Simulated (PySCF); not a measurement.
**triplet SbH2Br at 3 levels**

We compute a comparison of 3 runs (UPBE/STO-6G, UPBE0/STO-6G, NEVPT2(4,4)/STO-6G) of triplet SbH2Br. Input form: a Python script.

The results are computed with PySCF 2.14.0.

2 further runs of the same task are left out: 2 set aside as unsound or not needed.

### 1 The structure to begin with

The species is SbH2Br (4 atoms), meant as a triplet with charge 0. As SMILES of the parent species, `[H][Sb]([H])[Br]`. Geometry: a GFN2-xTB relaxation, a rough one for these elements and not checked as a minimum. That shape belongs to the parent species and isn't relaxed for this state.

Bond lengths: Sb1–Br4 2.495 Å, Sb1–H2 1.706 Å, Sb1–H3 1.706 Å. Angles: H2–Sb1–Br4 89.7°, H3–Sb1–Br4 89.6°, H2–Sb1–H3 87.9°.

### 2 The energy at UPBE/STO-6G (run 1)

job.py

```python
from pyscf import gto, dft

mol = gto.M(
    atom='''
Sb     0.160098     0.296800     1.625712
H      2.755296     0.233003    -0.284744
H     -1.081906     2.536938    -0.331439
Br    -1.833488    -3.066742    -1.009529
''',
    verbose=3,
    basis='sto-6g',
    charge=0,
    spin=2,
    unit='bohr',
    max_memory=1860,
)

ks = dft.UKS(mol, xc='pbe')
ks.grids.level = 5
ks.conv_tol = 1e-10
ks.kernel()
if not ks.converged:
    ks = ks.newton().run(ks.mo_coeff, ks.mo_occ)

energy = ks.e_tot
print(f'total energy: {energy:.8f} hartree')
```

Run with:

```sh
OMP_NUM_THREADS=1 python job.py
```

Standard output:

```text
WARN: HOMO -0.453490958399032 >= LUMO -0.608849058737363

WARN: HOMO 0.0630740892992614 >= LUMO -0.0195122137461257

WARN: HOMO 0.0426405253798331 >= LUMO -0.094148711157499

WARN: HOMO 0.0300896383877261 >= LUMO -0.094628740772698

WARN: HOMO 0.031342240820854 >= LUMO -0.108154696010748

WARN: HOMO 0.0314119892458441 >= LUMO -0.111780733176722

WARN: HOMO 0.0313275349637371 >= LUMO -0.112017089838143

WARN: HOMO 0.0313595984568587 >= LUMO -0.112020215340047

WARN: HOMO 0.0313738328025053 >= LUMO -0.112011361700131

WARN: HOMO 0.0313716601668362 >= LUMO -0.112014095606448

WARN: HOMO 0.0313717620156947 >= LUMO -0.112013038121653

WARN: HOMO 0.0313716781584341 >= LUMO -0.112013139402104

WARN: HOMO 0.0313716819502703 >= LUMO -0.112013145070445

converged SCF energy = -8846.97391981568  <S^2> = 2.0010512  2S+1 = 3.0007007
total energy: -8846.97391982 hartree
```

Run time: 17 s. Hardware: 1 thread of Arm Neoverse V1, shared host; peak memory 0.33 GiB.

### 3 The energy at UPBE0/STO-6G (run 2)

calc.py

```python
from pyscf import gto, dft

mol = gto.Mole()
mol.atom = [
    ('Sb', (0.084720, 0.157060, 0.860290)),
    ('H', (1.458040, 0.123300, -0.150680)),
    ('H', (-0.572520, 1.342490, -0.175390)),
    ('Br', (-0.970240, -1.622850, -0.534220)),
]
mol.basis = 'sto-6g'
mol.verbose = 3
mol.max_memory = 1860
mol.spin = 2
mol.charge = 0
mol.build()

myscf = dft.UKS(mol, xc='pbe0')
myscf.conv_tol = 1e-10
myscf.grids.level = 5
myscf.kernel()
if not myscf.converged:
    myscf = myscf.newton().run(myscf.mo_coeff, myscf.mo_occ)

e_tot = myscf.e_tot
print('E = %.10f Eh' % e_tot)
```

Run with:

```sh
OMP_NUM_THREADS=1 python calc.py
```

Standard output:

```text
WARN: HOMO -0.437489646260061 >= LUMO -0.618552660150317

WARN: HOMO 0.03266059799622 >= LUMO -0.0441918036585265

WARN: HOMO 0.00287863787584985 >= LUMO -0.0858310356774255

WARN: HOMO -0.00827700608965676 >= LUMO -0.0913584836374437

WARN: HOMO -0.00786753951162716 >= LUMO -0.0879704022813736

WARN: HOMO -0.00825836265995378 >= LUMO -0.0878833125635122

WARN: HOMO -0.00828932101345237 >= LUMO -0.087912507529591

WARN: HOMO -0.00829714958325534 >= LUMO -0.08788900232695

WARN: HOMO -0.00829798575344926 >= LUMO -0.0878923430586446

WARN: HOMO -0.00829766637601387 >= LUMO -0.0878924327995149

WARN: HOMO -0.00829752038478604 >= LUMO -0.087892433600128

converged SCF energy = -8847.47076231107  <S^2> = 2.0016548  2S+1 = 3.001103
E = -8847.4707623111 Eh
```

Run time: 15 s. Hardware: 1 thread of Arm Neoverse V1, shared host; peak memory 0.33 GiB.

### 4 A single-point energy at NEVPT2(4,4)/STO-6G (run 3)

geometry.xyz

```xyz
4
BrH2Sb
Sb     0.084720     0.157060     0.860290
H      1.458040     0.123300    -0.150680
H     -0.572520     1.342490    -0.175390
Br    -0.970240    -1.622850    -0.534220
```

calc.py

```python
import numpy
from pyscf import gto, scf, mp, mcscf, mrpt

molecule = gto.M(
    atom='geometry.xyz',
    charge=0,
    spin=2,
    max_memory=1860,
    verbose=3,
    basis='sto-6g',
)

mf = scf.ROHF(molecule)
mf.conv_tol = 1e-10
mf.kernel()
if not mf.converged:
    mf = mf.newton().run(mf.mo_coeff, mf.mo_occ)

pt = mp.MP2(scf.addons.convert_to_uhf(mf)).run()
noons, natorbs = mcscf.addons.make_natural_orbitals(pt)
print('natural occupations', numpy.round(noons[:40], 4))
cas = mcscf.CASSCF(mf, 4, 4)
cas.fix_spin_(ss=2.0)
cas.natorb = True
cas.kernel(natorbs)
e_pt2 = mrpt.NEVPT(cas).kernel()
etot = cas.e_tot + e_pt2
print('E = %.10f Eh' % etot)
```

Run with:

```sh
OMP_NUM_THREADS=1 python calc.py
```

Standard output:

```text
converged SCF energy = -8844.33534996311
E(UMP2) = -8844.3663557609  E_corr = -0.0310057977932583
E(SCS-UMP2) = -8844.369489607  E_corr = -0.0341396438947035
natural occupations [2.     2.     2.     2.     2.     2.     2.     2.     2.     2.
 2.     2.     2.     2.     2.     2.     2.     2.     2.     2.
 2.     2.     2.     2.     2.     2.     2.     2.     2.     2.
 2.     2.     2.     2.     2.     2.     1.9999 1.9999 1.9991 1.9964]
CASSCF energy = -8844.34412454991
CASCI E = -8844.34412454991  E(CI) = -2.93089174419765  S^2 = 2.0000000
Sr    (-1)',   E = -0.00181409589311
Si    (+1)',   E = -0.00366727341642
Sijrs (0)  ,   E = -0.00243068576790
Sijr  (+1) ,   E = -0.00177646655309
Srsi  (-1) ,   E = -0.00032462679301
Srs   (-2) ,   E = -0.00161599563154
Sij   (+2) ,   E = -0.00346796777311
Sir   (0)' ,   E = -0.01350613350770
Nevpt2 Energy = -0.028603245335861
E = -8844.3727277952 Eh
```

Wall time 5.4 s (1 thread of Arm Neoverse V1, shared host); peak memory 0.15 GiB.

### 5 The series

```
run               level  integration grid      active selection   energy (Eh)  dipole moment (D) of the reference  HOMO energy (eV)   ⟨S²⟩  wall time
  1         UPBE/STO-6G                 5                     –  -8846.973920                                1.06              0.85  2.001       17 s
  2        UPBE0/STO-6G                 5                     –  -8847.470762                                1.46             -0.23  2.002       15 s
  3  NEVPT2(4,4)/STO-6G                 –  mp2 natural orbitals  -8844.372728                                3.61                 –      –      5.4 s
```

### 6 Outcome

```
                                   quantity           value
                        run 3: total energy  -8844.37273 Eh
run 3: dipole moment (Hartree–Fock density)          3.61 D
```

Totals of different functionals can't be ranked against each other. In runs 1, 2, 3 the basis is minimal, so the values are rough. In runs 1, 2, 3 relativity is left out where basis or elements ask for it. All runs together took 38 s, the longest 17 s.
